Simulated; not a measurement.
# Au: further runs on a relaxed guess

This session takes a relaxed cell of Au and sets out to see whether it has a gap, which orbitals make up the states near it and how charge is shared, tighten the relaxation, test it by its phonons and see how the gap depends on the functional.

Computed with an electronic-structure code (DFT PBE, scalar-relativistic, plane waves, PAW, unless a step names another level, unless a step's input says otherwise).

2 further runs of the same task are left out: 2 that didn't finish.

**1. The starting structure**

Symmetry: Pm-3m, No. 221, cubic system. The conventional cell has a = 3.982 Å, b = 3.982 Å, c = 3.982 Å, α = 90.00°, β = 90.00°, γ = 90.00°. Au (site symmetry 4/mmm) is surrounded by 8 Au at 2.82 Å.

Coordinates:

```
CELL_PARAMETERS angstrom
3.98195 0.00000 0.00000
0.00000 3.98195 0.00000
0.00000 0.00000 3.98195
ATOMIC_POSITIONS crystal
Au 0.50000 0.00000 0.00000
Au 0.00000 0.50000 0.00000
Au 0.00000 0.00000 0.50000
```

It is the end of an earlier relaxation with the same method, from a generated guess; it needn't be the stable form of this composition. At a tolerance of 0.05 Å it has space group Pm-3m (No. 221); it has 21.05 Å³/atom, an uncorrected energy of +0.08 eV/atom over the standard state.

**2. Static run: bands, density of states and charges**

input.yaml

```yaml
crystal:
  lattice:
    - [3.9819548375, 0.0, 0.0]
    - [0.0, 3.9819548375, 0.0]
    - [0.0, 0.0, 3.9819548375]
  atoms:
    - { symbol: Au, position: [0.5, 0.0, 0.0] }
    - { symbol: Au, position: [0.0, 0.5, 0.0] }
    - { symbol: Au, position: [0.0, 0.0, 0.5] }
basis:
  ecutwfc: 420
kpoints:
  mp_grid: { grid: [12, 12, 12] }
  band_path:
    path:
      - [[0.0, 0.0, 0.0], [0.0, 0.5, 0.0], [0.5, 0.5, 0.0], [0.0, 0.0, 0.0], [0.5, 0.5, 0.5], [0.0, 0.5, 0.0]]
      - [[0.5, 0.5, 0.5], [0.5, 0.5, 0.0]]
    npoints: 14
hamiltonian:
  xc: pbe
scf:
  occupations: { method: gaussian, width: 0.1 }
  n_extra_bands: 7
output:
  forces: true
  stress: true
  eigenvalues: true
  populations: true
  dos: { projected: true, de: 0.02, nscf_kmesh: { grid: [15, 15, 15] } }
  bader: true
  write_density: true
  write_potential: true
  elf: true
  volumetric_format: npy
```

Started as:

```sh
dft run input.yaml --threads 1 --pin off --max-ram 2048MiB --backend cpu --events-out ev --progress --plain --runs-dir out
```

The log of the run:

```text
Warning: RAYON_NUM_THREADS=1 ignored (pool sized by the plan → 1); use --threads N
scf.n_extra_bands = 7 over 29 filled bands (N_el = 57.0): the run solves 36 bands
Engine: dft, aarch64-unknown-linux-gnu
Pseudopotentials: kind: paw
Pseudopotential: Au, paw, valence charge 19, recommended cutoff 420 eV (normal), Au.paw
Functional definition: PBE
  parameter kappa = 0.804
  parameter beta = 0.06672455060314922
  exchange = pbe_x(kappa = kappa, mu = beta*pi^2/3)
  correlation = pbe_c(beta = beta)
Crystal: 3 atoms, lattice volume = 63.138 Å³
Basis set: ecut = 420 eV, 1237 PW (Γ), exchange–correlation on 54×54×54 points (8 copies of the dense FFT grid, shifted against one another)
Bands: 36, of which v1, the nominal top of the filled ones, is band 29 counted from 1 (28 counted from 0)
Symmetry: 48 space group operations
Space group: Pm-3m (ITA 221), of the structure as read, at distance tolerance 4.0e-5 Å
k-points: 84 of 1728
Non-local potential: Au, projectors of the file, l = 0: 3, l = 1: 2, l = 2: 2, l = 3: 1
PAW form: soft (Blöchl's): semilocal exchange-correlation on the pseudo side does not see the compensation charge
PAW one-centre angular grid: Au, 590 points (default); XC on 64 Gauss nodes
Initial density: superposition of atomic densities (neutral atoms: chi_scale 0, normalization atom), corrected by the library's trained network
Initial wavefunctions: pseudopotential atomic-orbital guess
Functional: x = pbe(κ = 0.804, μ = 0.2195149727645171), c = pbe(β = 0.06672455060314922)
SCF iter   1: F=—  HF=-39447.741588 eV  |F-HF|=—  |Δ(HF+E_count)|=         —  Δρ=2.61e-3  dr2=3.05e-3  ethr=1.77e-3  ⟨swp⟩=6.1  Hψ=11167  notcnv=0  defer=39
preconditioner: auto → Kerker (q_TF=auto, 2.682 Å⁻¹)  [metal: Δε(μ)=0.090 eV  Ē_g=10.978 eV  σ=0.100 eV  W_gap=0.48  n_scr=18 (ndim 8)  ℏωp=26.8 eV  f_vac=0.074  D(μ)=0.66/eV (n_scr^D=0)]
SCF iter   2: F=—  HF=-39447.743444 eV  |F-HF|=—  |Δ(HF+E_count)|=   1.86e-3  Δρ=1.37e-3  dr2=1.01e-3  ethr=5.36e-6  ⟨swp⟩=2.0  Hψ=5072  notcnv=0  defer=51
SCF iter   3: F=—  HF=-39447.743730 eV  |F-HF|=—  |Δ(HF+E_count)|=   2.86e-4  Δρ=3.11e-4  dr2=1.35e-4  ethr=1.77e-6  ⟨swp⟩=2.1  Hψ=3981  notcnv=0  defer=51
SCF iter   4: F=—  HF=-39447.743734 eV  |F-HF|=—  |Δ(HF+E_count)|=   4.21e-6  Δρ=1.18e-4  dr2=1.72e-5  ethr=2.37e-7  ⟨swp⟩=2.1  Hψ=4009  notcnv=0  defer=51
SCF iter   5: F=—  HF=-39447.743705 eV  |F-HF|=—  |Δ(HF+E_count)|=   2.96e-5  Δρ=3.32e-5  dr2=1.08e-6  ethr=3.02e-8  ⟨swp⟩=2.0  Hψ=4109  notcnv=0  defer=51
SCF iter   6: F=—  HF=-39447.743706 eV  |F-HF|=—  |Δ(HF+E_count)|=   1.55e-6  Δρ=1.46e-5  dr2=1.78e-7  ethr=1.90e-9  ⟨swp⟩=2.0  Hψ=4111  notcnv=0  defer=51
SCF iter   7: F=-39447.743707 eV  HF=-39447.743707 eV  |F-HF|=7.89e-9  |Δ(HF+E_count)|=   4.33e-7  Δρ=4.51e-6  dr2=1.82e-8  ethr=1.75e-10  ⟨swp⟩=13.5  Hψ=20926  notcnv=0
SCF 1 converged in 7 iterations: F = -39447.743707 eV  dr2 = 1.82e-8
NSCF: frozen V_eff on 86 k-points
NSCF: frozen V_eff on 120 k-points
SCF converged after 7 iterations
Free energy (F): -39447.743707 eV
Harris-Foulkes:  -39447.743707 eV  (|F-HF|=7.89e-9)
Internal energy: -39447.740390 eV  (E = F + TS)
E sigma→0 (E₀):  -39447.742048 eV
Entropy (-TS):   -0.003317 eV (-1.106 meV/atom)
Fermi energy:    15.395959 eV
--- Per-component energies (eV) ---
  E_band       = -890.152169
  E_kinetic    = 1812.816415
  E_local      = -6668.524715  (includes V_loc(G=0)·N_el)
  E_nonlocal   = 221.733189
  E_hartree    = 2826.280799
  E_xc         = -682.795525
  E_vxc        = -823.886870  (∫ρ·V_xc dr)
  E_paw        = -29119.927813  (= ΣΔE_a)
  E_vpaw       = -1084.847793  (= ΣTr[D̂ρ^β])
  E_aug_tail   = 0.004288  (compensation charges beyond the density's cutoff)
  E_ewald      = -7837.327028
  E_smearing   = -0.003317  (= −TS)
  E_closure    = -0.000000  (closes the sum)
  Σ components = -39447.743707   (vs F -39447.743707, Δ=0.00e0)
--- Forces (eV/Å), atoms counted from 1 ---
  atom   1  Au    -0.00000000    -0.00000000    -0.00000000
  atom   2  Au     0.00000000    -0.00000000     0.00000000
  atom   3  Au     0.00000000     0.00000000     0.00000000
  max |Σ_I F_I| component: 3.35e-29 eV/Å
--- Stress (GPa, compression-positive) ---
       -0.006338       0.000000      -0.000000
        0.000000      -0.006338       0.000000
        0.000000       0.000000      -0.006338
  P = ⅓ Tr σ = -0.0063 GPa (-0.063 kbar)
--- Band table (eV; the first three rows and the last of 84) ---
  k-point 0: bands = ["-89.6097", "-89.5921", "-89.5921", "-41.1865", "-41.1865", "-41.1865", "-40.9899", "-40.9899", "-40.9899", "-40.9590", "-40.9590", "-40.9590", "6.8419", "9.3076", "9.6053", "9.6053", "9.6053", "10.1216", "10.1216", "12.5826", "12.5826", "12.5826", "13.3576", "13.3576", "14.1959", "14.5051", "14.5051", "14.5051", "18.4431", "18.4431", "18.4431", "22.0781", "22.0781", "25.6982", "28.0173", "28.0173"]
  k-point 1: bands = ["-89.6094", "-89.5924", "-89.5921", "-41.1850", "-41.1850", "-41.1837", "-40.9903", "-40.9903", "-40.9900", "-40.9620", "-40.9601", "-40.9601", "6.9193", "9.3585", "9.6199", "9.6504", "9.6504", "10.1323", "10.1803", "12.5593", "12.5648", "12.5648", "13.2949", "13.3589", "14.1404", "14.3129", "14.3129", "14.5053", "17.7626", "18.6839", "18.6839", "22.0728", "22.7129", "25.7870", "27.6775", "27.8995"]
  k-point 2: bands = ["-89.6087", "-89.5931", "-89.5921", "-41.1806", "-41.1806", "-41.1758", "-40.9919", "-40.9919", "-40.9902", "-40.9708", "-40.9630", "-40.9630", "7.1449", "9.5033", "9.6607", "9.7846", "9.7846", "10.1688", "10.3515", "12.4948", "12.5082", "12.5082", "13.1138", "13.3604", "13.8539", "13.8539", "13.9787", "14.5056", "16.4499", "19.2919", "19.2919", "22.0594", "23.6569", "26.2695", "26.9267", "27.4564"]
  k-point 83: bands = ["-89.5979", "-89.5979", "-89.5979", "-41.2975", "-41.0868", "-41.0868", "-41.0868", "-41.0467", "-41.0467", "-40.9216", "-40.9216", "-40.9216", "9.0968", "9.0968", "9.0968", "9.9869", "11.1280", "11.1280", "11.1280", "12.4054", "12.4054", "12.4054", "13.0703", "13.0703", "14.1838", "14.1838", "14.1838", "14.9410", "16.8949", "16.8949", "16.8949", "18.9400", "18.9400", "18.9400", "23.8493", "31.3630"]
--- Löwdin populations: 3 sites ---
  site symbol       q [e]
     0     Au     18.8754
     1     Au     18.8754
     2     Au     18.8754
  spilling = 0.006560 (of n_electrons = 57.000000)
--- Bader charges: 3 sites ---
  site symbol  charge [e]  shift [e]
     0     Au      0.0000     0.0000
     1     Au      0.0000     0.0000
     2     Au      0.0000     0.0000
  estimated error of the sums over rays = 5.4e-6 e
```

Run time: 34 s. Hardware: 1 thread of Arm Neoverse V1, shared host; peak memory 0.42 GiB.

Site by site:

| atom | Löwdin electrons | Bader charge (e) | Bader volume (Å³) |
| --- | --- | --- | --- |
| Au1 | 18.88 | +0.00 | 21.1 |
| Au2 | 18.88 | +0.00 | 21.1 |
| Au3 | 18.88 | +0.00 | 21.1 |

The Löwdin counts miss 0.37 of the 57 electrons, which the atomic orbitals do not span, so they are no charges.

From bands.tsv, the levels nearest the Fermi level at the path's corners, in eV from the Fermi level:

```
point  band 25  band 26  band 27  band 28  band 29  band 30  band 31  band 32
    Γ    -1.20    -0.89    -0.89    -0.89     3.05     3.05     3.05     6.68
    X    -2.69    -2.69    -2.56    -1.95    -0.89     6.61     6.61     6.63
    M    -3.15    -2.64    -2.26    -2.05     1.02     1.02     1.37     9.61
    Γ    -1.20    -0.89    -0.89    -0.89     3.05     3.05     3.05     6.68
    R    -1.21    -1.21    -1.21    -0.46     1.50     1.50     1.50     3.54
    X    -2.69    -2.69    -2.56    -1.95    -0.89     6.61     6.61     6.63
    R    -1.21    -1.21    -1.21    -0.46     1.50     1.50     1.50     3.54
    M    -3.15    -2.64    -2.26    -2.05     1.02     1.02     1.37     9.61
```

Counts of states by energy window (eV from the Fermi level), total and by projection:

```
from  to  total  Au 6s  Au 5d
  -8  -7   0.52   0.37   0.14
  -7  -6   1.41   0.62   0.78
  -6  -5   5.62   0.55   5.04
  -5  -4   6.58   0.48   6.05
  -4  -3   6.38   0.32   5.98
  -3  -2   8.44   0.33   8.04
  -2  -1   3.20   0.31   2.82
  -1   0   0.77   0.33   0.32
   0   1   0.74   0.35   0.15
   1   2   0.97   0.48   0.21
   2   3   1.00   0.42   0.13
   3   4   0.98   0.33   0.08
   4   5   1.03   0.25   0.06
   5   6   1.01   0.14   0.04
```

A further 24 or so states lie below the table's range.

Density in a lattice plane of the grid's cell (edges 3.98 and 3.98 Å, at 0.000 of the third edge), which holds Au.

Ten even steps from ' ' (0.08 e/Å³) to '@' (14.95 e/Å³):
```
              ..::==**%%%%%%**==::..            
                ..--==++**++==--..              
                  ..::------::..                
                    ..........                  
                                                
......                                      ....
----::..                                  ..::--
**++==--..                              ..--==++
%%%%**==::..                          ..::==**%%
@@@@##++--..                          ..--++##@@
%%%%**==::..                          ..::==**%%
**++==--..                              ..--==++
----::..                                  ..::--
......                                      ....
                                                
                    ..........                  
                  ..::------::..                
                ..--==++**++==--..              
              ..::==**%%%%%%**==::..            
              ..--++##@@@@@@##++--..            
```
Columns run along the first of these edges and rows up along the second, over one cell in 24 and 20 even steps from the bottom left corner. Atoms in the plane (fractional): Au at (0.50, 0.00), Au at (0.00, 0.50).

ELF in the same plane.

Values, 12 rows by 12 columns:
```
0.15 0.16 0.20 0.30 0.49 0.60 0.66 0.60 0.49 0.30 0.20 0.16
0.20 0.20 0.21 0.24 0.36 0.49 0.54 0.49 0.36 0.24 0.21 0.20
0.34 0.30 0.24 0.23 0.25 0.33 0.37 0.33 0.25 0.23 0.24 0.30
0.55 0.49 0.36 0.25 0.21 0.22 0.23 0.22 0.21 0.25 0.36 0.49
0.68 0.60 0.49 0.33 0.22 0.15 0.13 0.15 0.22 0.33 0.49 0.60
0.79 0.66 0.54 0.37 0.23 0.13 0.09 0.13 0.23 0.37 0.54 0.66
0.68 0.60 0.49 0.33 0.22 0.15 0.13 0.15 0.22 0.33 0.49 0.60
0.55 0.49 0.36 0.25 0.21 0.22 0.23 0.22 0.21 0.25 0.36 0.49
0.34 0.30 0.24 0.23 0.25 0.33 0.37 0.33 0.25 0.23 0.24 0.30
0.20 0.20 0.21 0.24 0.36 0.49 0.54 0.49 0.36 0.24 0.21 0.20
0.15 0.16 0.20 0.30 0.49 0.60 0.66 0.60 0.49 0.30 0.20 0.16
0.13 0.15 0.20 0.34 0.55 0.68 0.79 0.68 0.55 0.34 0.20 0.15
```
Columns run along the first of these edges and rows up along the second, over one cell in 12 and 12 even steps from the bottom left corner. Atoms in the plane (fractional): Au at (0.50, 0.00), Au at (0.00, 0.50).

Both are smooth fields of the valence electrons: close to the nuclei they are not physical.

**3. A stricter relaxation, on the response runs' mesh and smearing**

input.yaml

```yaml
crystal:
  lattice:
    - [3.9819548375, 0.0, 0.0]
    - [0.0, 3.9819548375, 0.0]
    - [0.0, 0.0, 3.9819548375]
  atoms:
    - { symbol: Au, position: [0.5, 0.0, 0.0] }
    - { symbol: Au, position: [0.0, 0.5, 0.0] }
    - { symbol: Au, position: [0.0, 0.0, 0.5] }
basis:
  ecutwfc: 420
kpoints:
  mp_grid: { grid: [12, 12, 12] }
hamiltonian:
  xc: pbe
scf:
  occupations: { method: fermi_dirac, width: 0.15 }
output:
  forces: true
  stress: true
  eigenvalues: true
relax:
  adjacent_minimum: "off"
  f_tol: 0.001
  max_steps: 60
  cell: { stress_tol: 0.01 }
```

Started as:

```sh
dft run input.yaml --threads 1 --pin off --max-ram 2048MiB --backend cpu --events-out ev --progress --plain --runs-dir out
```

The log of the run, shortened:

```text
Warning: RAYON_NUM_THREADS=1 ignored (pool sized by the plan → 1); use --threads N
band count auto-derived: 36 (N_el = 57.0; filled up to band 29; 35 by the electrons, moments and atoms)
[...]
Pseudopotentials: kind: paw
Pseudopotential: Au, paw, valence charge 19, recommended cutoff 420 eV (normal), Au.paw
Functional definition: PBE
[...]
Crystal: 3 atoms, lattice volume = 63.138 Å³
Basis set: ecut = 420 eV, 1237 PW (Γ), exchange–correlation on 54×54×54 points (8 copies of the dense FFT grid, shifted against one another)
Bands: 36, of which v1, the nominal top of the filled ones, is band 29 counted from 1 (28 counted from 0)
Symmetry: 48 space group operations
Space group: Pm-3m (ITA 221), of the structure as read, at distance tolerance 4.0e-5 Å
k-points: 84 of 1728
[...]
  atom   3  Au     0.00000000     0.00000000     0.00000000
[...]
--- Stress (GPa, compression-positive) ---
       -0.000122       0.000000       0.000000
        0.000000      -0.000122      -0.000000
        0.000000      -0.000000      -0.000122
  P = ⅓ Tr σ = -0.0001 GPa (-0.001 kbar)
--- Band table (eV; the first three rows and the last of 84) ---
[...]
--- Relaxed structure (3 steps of the walk, 2 accepted, 1 SCFs on fresh bases) ---
  F+E_penalty+E_count = -39447.77069968 eV   max|allowed force component| = 9.116e-30 eV/Å   (the final SCF, on the basis selected at the relaxed cell)
  cell:  # Å, volume = 63.1566 Å³
    - [3.9823506058083025, 2.5679065925163143e-34, 0.0]
    - [2.5679065925163143e-34, 3.9823506058083025, -6.419766481290786e-35]
    - [0.0, -6.419766481290786e-35, 3.9823506058083025]
  atoms:
    - { symbol: Au, position: [0.5, -1.588691343678801e-47, -1.221917341194482e-48] }
    - { symbol: Au, position: [-5.666795738337473e-47, 0.5, -1.2214534725121334e-48] }
    - { symbol: Au, position: [-6.262326373621718e-47, 3.1769817726510884e-47, 0.5] }
```

Run time: 40 s. Hardware: 1 thread of Arm Neoverse V1, shared host; peak memory 0.41 GiB.

Step by step:

| step | E - E(step 1) (eV/cell) | largest force component (eV/Å) | pressure (GPa) | volume (Å³) |
| --- | --- | --- | --- | --- |
| 1 | 0.0000 | 0.0000 | 0.03 | 63.14 |
| 2 | 0.0000 | 0.0000 | -0.05 | 63.18 |
| 3 | 0.0000 | 0.0000 | 0.00 | 63.16 |
| 4 | 0.0000 | 0.0000 | 0.00 | 63.16 |

Step 1 is the start. Step 4 repeats the geometry before it on a plane-wave basis chosen anew for that cell, so its energy need not be comparable with the rows above. Step 2 was tried and not accepted.

|  | before | after | change |
| --- | --- | --- | --- |
| a (Å) | 3.982 | 3.982 | 0.0 % |
| b (Å) | 3.982 | 3.982 | 0.0 % |
| c (Å) | 3.982 | 3.982 | 0.0 % |
| volume (Å³/atom) | 21.05 | 21.05 | 0.0 % |
| shortest distance (Å) | 2.816 | 2.816 | 0.0 % |
| space group (0.01 Å) | Pm-3m | Pm-3m | same |

Forces and stress were held to the start's 48 operations: a distortion of lower symmetry was not tested.

**4. Force constants and dispersion**

input.yaml

```yaml
crystal:
  lattice:
    - [3.9823506058, 0.0, 0.0]
    - [0.0, 3.9823506058, 0.0]
    - [0.0, 0.0, 3.9823506058]
  atoms:
    - { symbol: Au, position: [0.5, 0.0, 0.0] }
    - { symbol: Au, position: [0.0, 0.5, 0.0] }
    - { symbol: Au, position: [0.0, 0.0, 0.5] }
basis:
  ecutwfc: 420
kpoints:
  mp_grid: { grid: [12, 12, 12] }
hamiltonian:
  xc: pbe
scf:
  occupations: { method: fermi_dirac, width: 0.15 }
output:
  eigenvalues: true
phonons:
  method: dfpt
  eigenvectors: true
  qmesh: [2, 2, 2]
  temperatures: { t_max: 1000, t_step: 100 }
  qpath:
    path:
      - [[0.0, 0.0, 0.0], [0.0, 0.5, 0.0], [0.5, 0.5, 0.0], [0.0, 0.0, 0.0], [0.5, 0.5, 0.5], [0.0, 0.5, 0.0]]
      - [[0.5, 0.5, 0.5], [0.5, 0.5, 0.0]]
    npoints: 8
```

Started as:

```sh
dft run input.yaml --threads 1 --pin off --max-ram 2048MiB --backend cpu --events-out ev --progress --plain --runs-dir out
```

The log of the run:

```text
Warning: RAYON_NUM_THREADS=1 ignored (pool sized by the plan → 1); use --threads N
band count auto-derived: 36 (N_el = 57.0; filled up to band 29; 35 by the electrons, moments and atoms)
Engine: dft, aarch64-unknown-linux-gnu
Pseudopotentials: kind: paw
Pseudopotential: Au, paw, valence charge 19, recommended cutoff 420 eV (normal), Au.paw
Functional definition: PBE
  parameter kappa = 0.804
  parameter beta = 0.06672455060314922
  exchange = pbe_x(kappa = kappa, mu = beta*pi^2/3)
  correlation = pbe_c(beta = beta)
Crystal: 3 atoms, lattice volume = 63.157 Å³
Basis set: ecut = 420 eV, 1237 PW (Γ), exchange–correlation on 54×54×54 points (8 copies of the dense FFT grid, shifted against one another)
Bands: 36, of which v1, the nominal top of the filled ones, is band 29 counted from 1 (28 counted from 0)
Symmetry: 48 space group operations
k-points: 84 of 1728
Non-local potential: Au, projectors of the file, l = 0: 3, l = 1: 2, l = 2: 2, l = 3: 1
PAW form: soft (Blöchl's): semilocal exchange-correlation on the pseudo side does not see the compensation charge
PAW one-centre angular grid: Au, 590 points (default); XC on 64 Gauss nodes
Initial density: superposition of atomic densities (neutral atoms: chi_scale 0, normalization atom), corrected by the library's trained network
Initial wavefunctions: pseudopotential atomic-orbital guess
Functional: x = pbe(κ = 0.804, μ = 0.2195149727645171), c = pbe(β = 0.06672455060314922)
SCF iter   1: F=—  HF=-39447.768467 eV  |F-HF|=—  |Δ(HF+E_count)|=         —  Δρ=2.56e-3  dr2=2.78e-3  ethr=1.77e-3  ⟨swp⟩=5.9  Hψ=11012  notcnv=0  defer=25
preconditioner: auto → Kerker (q_TF=auto, 2.682 Å⁻¹)  [metal: Δε(μ)=0.090 eV  Ē_g=10.976 eV  σ=0.150 eV  W_gap=0.15  n_scr=18 (ndim 8)  ℏωp=26.8 eV  f_vac=0.074  D(μ)=0.78/eV (n_scr^D=0)]
SCF iter   2: F=—  HF=-39447.770366 eV  |F-HF|=—  |Δ(HF+E_count)|=   1.90e-3  Δρ=1.34e-3  dr2=8.98e-4  ethr=4.88e-6  ⟨swp⟩=2.1  Hψ=5171  notcnv=0  defer=25
SCF iter   3: F=—  HF=-39447.770687 eV  |F-HF|=—  |Δ(HF+E_count)|=   3.21e-4  Δρ=2.96e-4  dr2=1.16e-4  ethr=1.57e-6  ⟨swp⟩=2.2  Hψ=4123  notcnv=0  defer=25
SCF iter   4: F=—  HF=-39447.770701 eV  |F-HF|=—  |Δ(HF+E_count)|=   1.41e-5  Δρ=1.10e-4  dr2=1.49e-5  ethr=2.04e-7  ⟨swp⟩=2.1  Hψ=4092  notcnv=0  defer=25
SCF iter   5: F=—  HF=-39447.770697 eV  |F-HF|=—  |Δ(HF+E_count)|=   4.07e-6  Δρ=2.99e-5  dr2=8.62e-7  ethr=2.61e-8  ⟨swp⟩=2.0  Hψ=4227  notcnv=0  defer=25
SCF iter   6: F=—  HF=-39447.770699 eV  |F-HF|=—  |Δ(HF+E_count)|=   2.68e-6  Δρ=1.30e-5  dr2=1.46e-7  ethr=1.51e-9  ⟨swp⟩=2.0  Hψ=4241  notcnv=0  defer=25
SCF iter   7: F=—  HF=-39447.770700 eV  |F-HF|=—  |Δ(HF+E_count)|=   3.61e-7  Δρ=4.22e-6  dr2=1.66e-8  ethr=2.56e-10  ⟨swp⟩=2.0  Hψ=4235  notcnv=0  defer=25
SCF iter   8: F=—  HF=-39447.770700 eV  |F-HF|=—  |Δ(HF+E_count)|=   1.21e-8  Δρ=1.22e-6  dr2=8.36e-10  ethr=2.91e-11  ⟨swp⟩=2.0  Hψ=4260  notcnv=0  defer=25
SCF iter   9: F=—  HF=-39447.770700 eV  |F-HF|=—  |Δ(HF+E_count)|=  6.91e-10  Δρ=2.06e-7  dr2=1.96e-11  ethr=1.47e-12  ⟨swp⟩=2.0  Hψ=4284  notcnv=0  defer=25
SCF iter  10: F=-39447.770700 eV  HF=-39447.770700 eV  |F-HF|=1.46e-11  |Δ(HF+E_count)|=  7.28e-12  Δρ=3.68e-8  dr2=6.22e-13  ethr=1.00e-12  ⟨swp⟩=9.1  Hψ=14330  notcnv=0
SCF 1 converged in 10 iterations: F = -39447.770700 eV  dr2 = 6.22e-13
phonons: the bands overlap, so this run is a metal and interpolates without the dipole-dipole term. If the crystal is really an insulator or semiconductor, its LO-TO splitting is missing
NSCF: frozen V_eff on 84 k-points
NSCF: frozen V_eff on 343 k-points
DFPT response loops at q = (0, 0, 0) (fractional): preconditioner auto → Kerker (q_TF=auto, 2.682 Å⁻¹) (partly filled bands, converged f_vac=0.074); β = 1.00, the filter's whole step (`scf.mixing.beta` (0.50) is not read by the response loops under this deck's `scf.mixing.preconditioner`; to damp them name `kerker` or `kerker_dos`, under which they read `scf.mixing.beta`, and type it under 1.00, their step now; both keys bind the ground state too); Broyden in place of MSR1
the response loops of the zone centre start from zero, take more passes and end by a threshold: the memory limit or budget leaves too little room for the subspace of the ground state's own states beside the solves, or none could be made (phonons.method)
NSCF: frozen V_eff on 686 k-points
DFPT response loops at q = (0, 0, -0.5) (fractional): mixed as the last ones told, above
phonons.qmesh, q = [0.0000, 0.0000, -0.5000]: its response loops start from zero, take more passes and end by a threshold: the memory limit or budget leaves too little room for the subspace of the ground state's own states beside the solves, or none could be made (phonons.method)
```

It took 12 min on 1 thread of Arm Neoverse V1, shared host.

Time ran out before the run ended; nothing from it is used below.

[end of part 1 of 2]
